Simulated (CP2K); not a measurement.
# GFN1-xTB run of InH2Br (SMILES [Br][InH2])

What is the energy change on altering one bond length of InH2Br at GFN1-xTB? Input form: an ASE script.

The calculation is run with CP2K 2026.2.

2 further runs of the same task are left out: 1 that didn't finish, 1 set aside as unsound or not needed.

**1. The structure to begin with**

InH2Br has 4 atoms, charge 0, and is taken as a singlet. As SMILES, `[Br][InH2]`. Geometry: a GFN2-xTB relaxation, a rough one for these elements and not checked as a minimum.

Bond lengths: Br1–In2 2.454 Å, In2–H3 1.709 Å, In2–H4 1.712 Å. Angles: Br1–In2–H3 119.2°, Br1–In2–H4 119.0°, H3–In2–H4 121.8°.

**2. Energy and gradient at GFN1-xTB**

Input file molecule.xyz:

```xyz
4

Br    -1.836750     0.679320    -1.121000
In     0.162430    -0.060410     0.095710
H      0.612560    -1.707910     0.035340
H      1.061770     1.089000     0.989950
```

Input file calc.py:

```python
import numpy as np
from ase.io import read
from ase.calculators.cp2k import CP2K

atoms = read("molecule.xyz")
atoms.set_cell([12.9, 12.8, 12.1])
atoms.center()
inp = """
&FORCE_EVAL
 METHOD Quickstep
 &DFT
  ! Quickstep
  &QS
   METHOD XTB
   EPS_DEFAULT 1.0E-10
   &XTB
    GFN_TYPE TBLITE
    &TBLITE
     METHOD GFN1
    &END TBLITE
    CHECK_ATOMIC_CHARGES F
   &END XTB
  &END QS
  ! no periodic images
  &POISSON
   PERIODIC NONE
   POISSON_SOLVER ANALYTIC
  &END POISSON
  ! self-consistent field
  &SCF
   SCF_GUESS ATOMIC
   EPS_SCF 1.0E-07
   MAX_SCF 150
   ADDED_MOS 2
   &DIAGONALIZATION
    ALGORITHM STANDARD
   &END DIAGONALIZATION
   &MIXING
    METHOD DIRECT_P_MIXING
    ALPHA 0.4
   &END MIXING
   &SMEAR ON
    METHOD FERMI_DIRAC
    ELECTRONIC_TEMPERATURE [K] 300
   &END SMEAR
  &END SCF
  ! extra output
  &PRINT
   &MOMENTS
    PERIODIC F
    REFERENCE COM
    MAX_MOMENT 1
   &END MOMENTS
   &MO ON
    ENERGIES T
    OCCUPATION_NUMBERS T
    NDIGITS 6
    &EACH
     QS_SCF 0
    &END EACH
    ADD_LAST NUMERIC
   &END MO
   &HIRSHFELD OFF
   &END HIRSHFELD
  &END PRINT
 &END DFT
 ! structure
 &SUBSYS
 &END SUBSYS
&END FORCE_EVAL
"""
cp2k = CP2K(command="cp2k.psmp -s", label="gas", inp=inp, basis_set=None, basis_set_file=None, potential_file=None, pseudo_potential=None, xc=None, cutoff=None, max_scf=None, charge=None, uks=False,
            force_eval_method=None, print_level="LOW", poisson_solver=None, stress_tensor=False)
atoms.calc = cp2k
print("E / eV:", round(atoms.get_potential_energy(), 6))
forces = atoms.get_forces()
print(np.array2string(forces, precision=5, suppress_small=True))
print("largest force / (eV/A): %.4f" % np.linalg.norm(forces, axis=1).max())
```

Run with:

```
OMP_NUM_THREADS=1 python calc.py
```

Standard output:

```text
E / eV: -177.407967
[[-1.1827   0.43634 -0.72235]
 [ 1.53181 -0.54121  0.95027]
 [-0.15979  0.11402 -0.08951]
 [-0.18932 -0.00915 -0.13841]]
largest force / (eV/A): 1.8821
```

gas.out:

```text
CP2K| version string:                                       CP2K version 2026.2
 CP2K| Input file name                                                   gas.inp

[... 16 lines left out ...]
 *** WARNING in qs_kind_types.F:2330 :: Information provided in the input ***
[... 65 lines left out ...]
  Step     Update method      Time    Convergence         Total energy    Change
[... 17 lines left out ...]
  Repulsive potential energy:                                   0.02493780638330
[... 2 lines left out ...]
  Non-self consistent dispersion energy:                       -0.00081720370961
[... 4 lines left out ...]
  Total energy:                                                -6.51962312243487
[... 3 lines left out ...]
 TB_DIPOLE| Ref. Point [Bohr]      11.70662249      13.12779591      10.81177915
[... 2 lines left out ...]
 TB_DIPOLE| Derivative [a.u.]       0.00000000       0.00000000       0.00000000
[... 39 lines left out ...]
 -------------------------------------------------------------------------------
```

Run time: 0.89 s. Hardware: 1 thread of Arm Neoverse V1, shared host.

**3. The distorted shape**

Input file molecule.xyz:

```xyz
4

Br    -1.926697     0.564362    -1.210437
In     0.072483    -0.175368     0.006273
H      0.522613    -1.822868    -0.054097
H      1.061770     1.089000     0.989950
```

Input file run.py:

```python
import numpy as np
from ase.io import read
from ase.calculators.cp2k import CP2K

atoms = read("molecule.xyz")
atoms.set_cell([13.0, 12.9, 12.2])
atoms.center()
inp = """
&FORCE_EVAL
    METHOD QUICKSTEP
    &DFT
        ! Quickstep
        &QS
            METHOD XTB
            EPS_DEFAULT 1.0E-10
            &XTB
                GFN_TYPE TBLITE
                &TBLITE
                    METHOD GFN1
                &END TBLITE
                CHECK_ATOMIC_CHARGES F
            &END XTB
        &END QS
        &POISSON
            PERIODIC NONE
            POISSON_SOLVER ANALYTIC
        &END POISSON
        &SCF
            SCF_GUESS ATOMIC
            EPS_SCF 1.0E-07
            MAX_SCF 150
            ADDED_MOS 2
            &DIAGONALIZATION
                ALGORITHM STANDARD
            &END DIAGONALIZATION
            &MIXING
                METHOD DIRECT_P_MIXING
                ALPHA 0.4
            &END MIXING
            &SMEAR ON
                METHOD FERMI_DIRAC
                ELECTRONIC_TEMPERATURE [K] 300
            &END SMEAR
        &END SCF
        ! extra output
        &PRINT
            &MOMENTS
                PERIODIC F
                REFERENCE COM
                MAX_MOMENT 1
            &END MOMENTS
            &MO ON
                ENERGIES T
                OCCUPATION_NUMBERS T
                NDIGITS 6
                &EACH
                    QS_SCF 0
                &END EACH
                ADD_LAST NUMERIC
            &END MO
            &HIRSHFELD OFF
            &END HIRSHFELD
        &END PRINT
    &END DFT
    &SUBSYS
    &END SUBSYS
&END FORCE_EVAL
"""
calculator = CP2K(command="cp2k.psmp -s", label="job", inp=inp, basis_set=None, basis_set_file=None, potential_file=None, pseudo_potential=None, xc=None, cutoff=None, max_scf=None, charge=None, uks=False,
            force_eval_method=None, print_level="LOW", poisson_solver=None, stress_tensor=False)
atoms.calc = calculator
e = atoms.get_potential_energy()
f = atoms.get_forces()
print(f"energy = {e:.6f} eV")
print("forces (eV/angstrom):")
for s, v in zip(atoms.get_chemical_symbols(), f):
    print(f"{s:2s} {v[0]:10.5f} {v[1]:10.5f} {v[2]:10.5f}")
```

Run with:

```
OMP_NUM_THREADS=1 python run.py
```

Standard output:

```text
energy = -177.253025 eV
forces (eV/angstrom):
Br   -1.22744    0.45925   -0.74810
In    2.18723    0.36721    1.61733
H    -0.11674    0.08506   -0.06589
H    -0.84305   -0.91151   -0.80333
```

job.out:

```text
CP2K| version string:                                       CP2K version 2026.2
 CP2K| Input file name                                                   job.inp

[... 16 lines left out ...]
 *** WARNING in qs_kind_types.F:2330 :: Information provided in the input ***
[... 65 lines left out ...]
  Step     Update method      Time    Convergence         Total energy    Change
[... 17 lines left out ...]
  Repulsive potential energy:                                   0.02128183702791
[... 2 lines left out ...]
  Non-self consistent dispersion energy:                       -0.00081317272529
[... 4 lines left out ...]
  Total energy:                                                -6.51392909759756
[... 3 lines left out ...]
 TB_DIPOLE| Ref. Point [Bohr]      11.71699202      13.11477562      10.82262563
[... 2 lines left out ...]
 TB_DIPOLE| Derivative [a.u.]       0.00000000       0.00000000       0.00000000
[... 39 lines left out ...]
 -------------------------------------------------------------------------------
```

Run time: 0.89 s. Hardware: 1 thread of Arm Neoverse V1, shared host.

**4. Summary of results**

At GFN1-xTB:

```
                                                          quantity        value
                                         first shape: total energy  -6.51962 Eh
            first shape: dipole moment (from atomic charges alone)       1.04 D
                                          first shape: HOMO energy    -11.11 eV
                                          first shape: LUMO energy     -5.33 eV
                                        first shape: HOMO–LUMO gap      5.78 eV
                                     distorted shape: total energy  -6.51393 Eh
        distorted shape: dipole moment (from atomic charges alone)       0.97 D
                                      distorted shape: HOMO energy    -11.22 eV
                                      distorted shape: LUMO energy     -5.90 eV
                                    distorted shape: HOMO–LUMO gap      5.32 eV
energy change with the In2–H4 bond stretched from 1.712 to 1.883 Å     0.155 eV
```

In words: With the In2–H4 bond stretched from 1.712 to 1.883 Å the energy rises by 0.15 eV (3.6 kcal/mol). The first shape isn't relaxed at this level, so the change isn't measured from a minimum. The dipole (first shape) comes from point charges on the atoms alone, without atomic dipoles, so it is partial. The dipole (distorted shape) comes from point charges on the atoms alone, without atomic dipoles, so it is partial.
